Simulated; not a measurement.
# C₂HNSe: an energy map over bond length N1–C2 and bond length C2–C3

A grid of calculations on C2HNSe, SMILES N=C=C=[Se], to see where the energy is lowest and how it rises around there.

The runs use an electronic-structure code; RKS PBE0-D4/def2-TZVP.

**1. Where the work starts**

SMILES `N=C=C=[Se]`, 5 atoms, charge 0, spin multiplicity 1.

Atoms are counted from 1 here; the program's logs count them from 0.

Bond lengths: N1–C2 1.258 Å, N1–H5 1.040 Å, C2–C3 1.295 Å, C3–Se4 1.727 Å. Angles: C2–N1–H5 113.0°, N1–C2–C3 169.3°, C2–C3–Se4 175.4°.

Coordinates:

```xyz
5

N     0.72838    1.22242    0.52510
C     0.16170    0.17662    0.11679
C    -0.29147   -1.01051   -0.13145
Se   -0.97166   -2.53763   -0.56585
H     0.42304    2.07540    0.01400
```

This geometry comes from a loose relaxation at PBE in a small basis, which is not shown.

**3. Plan of the scan**

- bond length N1–C2: 9 values from 1.088 to 1.546 Å
- bond length C2–C3: 9 values from 1.122 to 1.594 Å

Nothing else is relaxed (all other coordinates rigid). Energies count from the relaxed molecule at the same level. Points are written as (first, second).

(The set-up runs are not shown.)

**4. Point (1.260 Å, 1.299 Å)**

Contents of input.yaml:

```yaml
crystal:
  periodic: [false, false, false]
  atoms:
    - { symbol: "N", position_ang: [0.717048, 1.209026, 0.515414] }
    - { symbol: C, position_ang: [0.161553, 0.147833, 0.124398] }
    - { symbol: C, position_ang: [-0.308787, -1.031926, -0.148275] }
    - { symbol: Se, position_ang: [-0.979348, -2.543322, -0.57237] }
    - { symbol: H, position_ang: [0.411976, 2.043676, 0.008066] }
basis:
  gaussian: { orbitals: def2-TZVP }
hamiltonian:
  xc: pbe0
  dispersion: d4
output:
  forces: true
```

Launch:

```
$ dft run input.yaml --threads 1 --pin off --max-ram 2560MiB --backend cpu --events-out ev --progress --plain --runs-dir out
```

The session goes on with these runs: all other points of the grid.

What does the calculation give? Wanted: lowest point; highest computed point; largest force on an atom; dipole moment.

The runs gave:

| quantity | value |
| --- | --- |
| lowest point | (1.260 Å, 1.299 Å), 0.041 eV |
| highest computed point | (1.546 Å, 1.594 Å), 4.31 eV above the lowest |
| largest force on an atom (eV/Å) | 1.7 at (1.260 Å, 1.299 Å) to 26.1 at (1.088 Å, 1.594 Å); 1.7 at the lowest point |
| dipole moment (D) | 1.40 at (1.317 Å, 1.594 Å) to 2.15 at (1.088 Å, 1.594 Å); 1.47 at the lowest point |
| time for the whole task | 9.2 min on 1 thread, shared host |

What this shows: The lowest computed point is at (1.260 Å, 1.299 Å), 0.041 eV from the relaxed molecule at the same level. No other kind of well shows on this grid. The highest computed point, (1.546 Å, 1.594 Å), lies 4.31 eV above the lowest. Round the minimum the two coordinates are nearly uncoupled.

Hardware used for the timed run behind this: one thread of Arm Neoverse V2. The machine was shared with other jobs. The program was a development build.
